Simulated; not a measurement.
Working through vertical spin-state energies of FH₅NPSi, SMILES N[SiH](F)P

Program: the program's Python interface.

Run as a notebook:

**Cell 1**
```python
import dft as az
from ase import Atoms
```

**Cell 2**
```python
atoms = Atoms(["N", "Si", "F", "P", "H", "H", "H", "H", "H"], positions=[
    [0.0722, 1.3456, -0.8406],
    [0.669, -0.0236, -0.1846],
    [1.3284, -0.8233, -1.3906],
    [-0.9882, -1.1193, 0.5712],
    [-0.3817, 1.1339, -1.7673],
    [-0.7487, 1.7182, -0.2733],
    [1.6497, 0.3202, 0.897],
    [-0.3066, -2.1897, 1.138],
    [-1.2055, -0.4084, 1.8332],
])
system = az.Crystal.molecule_from_ase(atoms)
```

**Cell 3**
```python
base = (
    system.calculation()
    .basis(gaussian="cc-pVDZ")
    .functional("b3lyp")
)
found = {}
for unpaired in [0, 2]:
    r = base.spin("collinear", total=unpaired).run().report
    s = unpaired / 2
    found[unpaired] = r["free_energy_ev"]
    print(f"2S+1 = {unpaired + 1}: E = {found[unpaired]:.5f} eV, <S^2> = {abs(r['mean_field']['state']['spin_squared']):.3f} (pure state {s * (s + 1):.2f})")
lowest = min(found, key=found.get)
for unpaired, e in found.items():
    print(f"multiplicity {unpaired + 1}: {23.060548 * (e - found[lowest]):.1f} kcal/mol above the lowest")
```
Output:
```text
2S+1 = 1: E = -21457.28011 eV, <S^2> = 0.000 (pure state 0.00)
2S+1 = 3: E = -21451.89832 eV, <S^2> = 2.005 (pure state 2.00)
multiplicity 1: 0.0 kcal/mol above the lowest
multiplicity 3: 124.1 kcal/mol above the lowest
```

In order: multiplicity 1 (+0.00 eV) and multiplicity 3 (+5.38 eV), all at the one geometry.

What to keep in mind:
- Total energies depend on the basis set; only differences at equal settings carry meaning.
- The geometry is a force-field or estimated start, not a minimum of this method, and the basis set is short of its limit. All parts are taken at fixed geometry, without zero-point energy.
- b3lyp holds the VWN-RPA fit, as in Gaussian; the form of ORCA and Turbomole is b3lyp5.
- Finished in 22 s on 1 thread of Arm Neoverse V1, on a shared host, peak memory 0.31 GiB.

(Lines on the test bed's own set-up are left out of the output.)
